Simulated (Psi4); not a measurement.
# InCl (SMILES [Cl][In]): HF/STO-3G

Aim: the energy change on altering one bond length of InCl at HF/STO-3G, from 2 runs. 

The calculation is run with Psi4 1.11.

7 further runs of the same task are left out: 3 that didn't finish, 4 set aside as unsound or not needed.

### Step 1. The system as given

The species is InCl (2 atoms), meant as a singlet with charge 0. As SMILES, `[Cl][In]`. Geometry: a GFN2-xTB relaxation, a rough one for these elements and not checked as a minimum.

Bond lengths: Cl1–In2 2.386 Å.

### Step 2. Energy and gradient at HF/STO-3G

Input file calc.in:

```
memory 1.6 GB

molecule {
  Cl
  In 1 r2

  r2 = 2.38566
  symmetry c1
}

set basis STO-3G
set scf_type pk

gradient('scf')
```

The run is started by

```bash
$ psi4 -n 1 calc.in calc.out
```

calc.out:

```text
Psi4 1.11 release

gradient() will perform analytic gradient computation.

   => Loading Basis Set <=

    Name: STO-3G
    Role: ORBITAL
    Keyword: BASIS

         ---------------------------------------------------------
                                   SCF
                              RHF Reference
                        1 Threads,   1525 MiB Core
         ---------------------------------------------------------

  ==> Geometry <==

    Molecular point group: c1
    Full point group: C_inf_v

    Geometry (in Angstrom), charge = 0, multiplicity = 1:

       Center              X                  Y                   Z               Mass
    ------------   -----------------  -----------------  -----------------  -----------------
         CL           0.000000000000     0.000000000000    -1.829029102052    34.968852682000
         IN           0.000000000000     0.000000000000     0.556630897948   114.903878776000

  Running in c1 symmetry.

  Rotational constants: A = ************  B =      0.11048  C =      0.11048 [cm^-1]
  Rotational constants: A = ************  B =   3312.12449  C =   3312.12449 [MHz]
  Nuclear repulsion =  184.772606527380248

  Charge       = 0
  Multiplicity = 1
  Electrons    = 66
  Nalpha       = 33
  Nbeta        = 33

  ==> Algorithm <==

  SCF Algorithm Type is PK.
  DIIS enabled.
  MOM disabled.
  Fractional occupation disabled.
  Guess Type is SAD.
  Energy threshold   = 1.00e-08
  Density threshold  = 1.00e-08
  Integral threshold = 1.00e-12

  ==> Primary Basis <==

  Basis Set: STO-3G
    Blend: STO-3G
    Number of shells: 16
    Number of basis functions: 36
    Number of Cartesian functions: 38
    Spherical Harmonics?: true
    Max angular momentum: 2

  ==> Integral Setup <==

  Using in-core PK algorithm.
   Calculation information:
      Number of atoms:                   2
      Number of AO shells:              16
      Number of primitives:             48
      Number of atomic orbitals:        38
      Number of basis functions:        36

      Integral cutoff                 1.00e-12
      Number of threads:                 1

  Performing in-core PK
  Using 444222 doubles for integral storage.
  We computed 6992 shell quartets total.
  Whereas there are 9316 unique shell quartets.

  ==> DiskJK: Disk-Based J/K Matrices <==

    J tasked:                  Yes
    K tasked:                  Yes
    wK tasked:                  No
    Memory [MiB]:             1144
    Schwarz Cutoff:          1E-12

  Minimum eigenvalue in the overlap matrix is 3.4904681304E-01.
  Reciprocal condition number of the overlap matrix is 2.0217865291E-01.
    Using symmetric orthogonalization.

  ==> Pre-Iterations <==

  SCF Guess: Superposition of Atomic Densities via on-the-fly atomic UHF (no occupation information).

   -------------------------
    Irrep   Nso     Nmo
   -------------------------
     A         36      36
   -------------------------
    Total      36      36
   -------------------------

  ==> Iterations <==

                        Total Energy        Delta E     RMS |[F,P]|

   @RHF iter SAD: -6134.27668981272473   -6.13428e+03   0.00000e+00
   @RHF iter   1: -6137.42396859728160   -3.14728e+00   1.05377e-02 ADIIS/DIIS
   @RHF iter   2: -6137.51867542197124   -9.47068e-02   9.53001e-04 ADIIS/DIIS
   @RHF iter   3: -6137.52004186509294   -1.36644e-03   2.19092e-04 ADIIS/DIIS
   @RHF iter   4: -6137.52016529057983   -1.23425e-04   7.37619e-05 DIIS
   @RHF iter   5: -6137.52018171877262   -1.64282e-05   5.68053e-06 DIIS
   @RHF iter   6: -6137.52018179938568   -8.06131e-08   1.23798e-06 DIIS
   @RHF iter   7: -6137.52018180436335   -4.97766e-09   4.20134e-07 DIIS
   @RHF iter   8: -6137.52018180504456   -6.81212e-10   3.19268e-08 DIIS
   @RHF iter   9: -6137.52018180504729   -2.72848e-12   7.37674e-09 DIIS
  Energy and wave function converged.

  ==> Post-Iterations <==

    Orbital Energies [Eh]
    ---------------------

    Doubly Occupied:

       1A   -986.818405     2A   -145.957793     3A   -137.967932
       4A   -137.967932     5A   -137.967422     6A   -103.522099
       7A    -27.653510     8A    -24.669800     9A    -24.669800
      10A    -24.667970    11A    -16.537069    12A    -16.537069
      13A    -16.535236    14A    -16.535236    15A    -16.534112
      16A    -10.223773    17A     -7.666030    18A     -7.663118
      19A     -7.663118    20A     -4.216496    21A     -3.031651
      22A     -3.031651    23A     -3.023419    24A     -0.912707
      25A     -0.527086    26A     -0.527086    27A     -0.521398
      28A     -0.521398    29A     -0.520475    30A     -0.383808
      31A     -0.324772    32A     -0.324772    33A     -0.198071

    Virtual:

      34A      0.199283    35A      0.199283    36A      0.367614

    Final Occupation by Irrep:
              A
    DOCC [    33 ]
    NA   [    33 ]
    NB   [    33 ]

  @RHF Final Energy: -6137.52018180504729

   => Energetics <=

    Nuclear Repulsion Energy =            184.7726065273802476
    One-Electron Energy =               -8872.9411489529957180
    Two-Electron Energy =                2550.6483606205679280
    Total Energy =                      -6137.5201818050481961

Computation Completed

Properties will be evaluated at   0.000000,   0.000000,   0.000000 [a0]

Properties computed using the SCF density matrix

 Multipole Moments:

 ------------------------------------------------------------------------------------
     Multipole            Electronic (a.u.)      Nuclear  (a.u.)        Total (a.u.)
 ------------------------------------------------------------------------------------

 L = 1.  Multiply by 2.5417464519 to convert [e a0] to [Debye]
 Dipole X            :          0.0000000            0.0000000            0.0000000
 Dipole Y            :         -0.0000000            0.0000000           -0.0000000
 Dipole Z            :          8.6276662           -7.2160718            1.4115944
 Magnitude           :                                                    1.4115944

 ------------------------------------------------------------------------------------

	total time  =          0 seconds =       0.00 minutes

         ------------------------------------------------------------
                                   SCF GRAD
         ------------------------------------------------------------

  ==> Geometry <==

    Molecular point group: c1
    Full point group: C_inf_v

    Geometry (in Angstrom), charge = 0, multiplicity = 1:

       Center              X                  Y                   Z               Mass
    ------------   -----------------  -----------------  -----------------  -----------------
         CL           0.000000000000     0.000000000000    -1.829029102052    34.968852682000
         IN           0.000000000000     0.000000000000     0.556630897948   114.903878776000

  Nuclear repulsion =  184.772606527380248

  ==> Basis Set <==

  Basis Set: STO-3G
    Blend: STO-3G
    Number of shells: 16
    Number of basis functions: 36
    Number of Cartesian functions: 38
    Spherical Harmonics?: true
    Max angular momentum: 2

  ==> DirectJKGrad: Integral-Direct SCF Gradients <==

    Gradient:                    1
    J tasked:                  Yes
    K tasked:                  Yes
    wK tasked:                  No
    Integrals threads:           1
    Schwarz Cutoff:          1E-12

  -Total Gradient:
     Atom            X                  Y                   Z
    ------   -----------------  -----------------  -----------------
       1       -0.000000000000    -0.000000000000    -0.020140297530
       2        0.000000000000     0.000000000000     0.020140297494

	total time  =          1 seconds =       0.02 minutes

    Psi4 run time: 0:00:01.88
```

Wall time 2.8 s (1 thread of Intel Xeon 6975P-C (Granite Rapids), shared host); peak memory 0.19 GiB.

### Step 3. The distorted shape, same level

Input file clin.inp:

```
memory 1600 MB

molecule mol {
  0 1
  Cl
  In 1 2.1471
  symmetry c1
}

set {
  basis     STO-3G
  reference rhf
  scf_type  pk
}

energy_value, wavefunction = gradient("scf", return_wfn=True)
```

The run is started by

```bash
$ psi4 clin.inp clin.out -n 1
```

clin.out:

```text
[...]
  Running in c1 symmetry.
[...]
  Nuclear repulsion =  205.302322429374527
[...]
  Multiplicity = 1
[...]
  Nalpha       = 33
  Nbeta        = 33
[...]
    Number of basis functions: 36
[...]
   @RHF iter   1: -6137.36947319408046   -2.75831e+00   1.21663e-02 DIIS/ADIIS
[...]
   @RHF iter  10: -6137.51573385031588    0.00000e+00   6.27327e-10 DIIS
[...]
    Orbital Energies [Eh]
    ---------------------
    Doubly Occupied:
       1A   -986.833685     2A   -145.973006     3A   -137.983213
       4A   -137.983213     5A   -137.982785     6A   -103.573326
       7A    -27.666077     8A    -24.682076     9A    -24.682076
      10A    -24.681155    11A    -16.549571    12A    -16.549571
      13A    -16.548081    14A    -16.548081    15A    -16.546028
      16A    -10.273279    17A     -7.715886    18A     -7.712043
      19A     -7.712043    20A     -4.220538    21A     -3.034184
      22A     -3.034184    23A     -3.029319    24A     -0.967453
      25A     -0.534785    26A     -0.530195    27A     -0.530195
      28A     -0.529693    29A     -0.529693    30A     -0.406849
      31A     -0.362832    32A     -0.362832    33A     -0.186250
[...]
  @RHF Final Energy: -6137.51573385031588
   => Energetics <=
    Nuclear Repulsion Energy =            205.3023224293745272
    One-Electron Energy =               -8912.7277278968613246
    Two-Electron Energy =                2569.9096716171711705
    Total Energy =                      -6137.5157338503158826
[...]
 Multipole Moments:
 ------------------------------------------------------------------------------------
     Multipole            Electronic (a.u.)      Nuclear  (a.u.)        Total (a.u.)
 ------------------------------------------------------------------------------------
 L = 1.  Multiply by 2.5417464519 to convert [e a0] to [Debye]
 Dipole X            :         -0.0000000            0.0000000           -0.0000000
 Dipole Y            :         -0.0000000            0.0000000           -0.0000000
 Dipole Z            :          7.3705838           -6.4944827            0.8761011
 Magnitude           :                                                    0.8761011
[...]
  -Total Gradient:
     Atom            X                  Y                   Z
    ------   -----------------  -----------------  -----------------
       1       -0.000000000000     0.000000000000     0.048631200176
       2        0.000000000000    -0.000000000000    -0.048631199802
[...]
```

Run time: 2.5 s. Hardware: 1 thread of Intel Xeon 6975P-C (Granite Rapids), shared host; peak memory 0.19 GiB.

### Step 4. What came out

Level: HF/STO-3G.

| quantity | value |
| --- | --- |
| first shape: total energy | -6137.52018 Eh |
| first shape: dipole moment | 3.59 D |
| first shape: HOMO energy | -5.39 eV |
| first shape: LUMO energy | 5.42 eV |
| first shape: HOMO–LUMO gap | 10.81 eV |
| first shape: largest force on an atom | 1.036 eV/Å |
| distorted shape: total energy | -6137.51573 Eh |
| distorted shape: dipole moment | 2.23 D |
| distorted shape: HOMO energy | -5.07 eV |
| distorted shape: LUMO energy | 5.82 eV |
| distorted shape: HOMO–LUMO gap | 10.89 eV |
| distorted shape: largest force on an atom | 2.501 eV/Å |
| energy change with the Cl1–In2 bond shortened from 2.386 to 2.147 Å | 0.121 eV |

In words: With the Cl1–In2 bond shortened from 2.386 to 2.147 Å the energy rises by 0.12 eV (2.8 kcal/mol). The first shape isn't relaxed at this level, so the change isn't measured from a minimum. The minimal basis adds a large error of its own. The largest force (first shape) is 1.04 eV/Å: the shape isn't a stationary point for this species at this level. Relativity is left out (first shape) although the molecule holds a heavy atom. Relativity is left out (distorted shape) although the molecule holds a heavy atom.
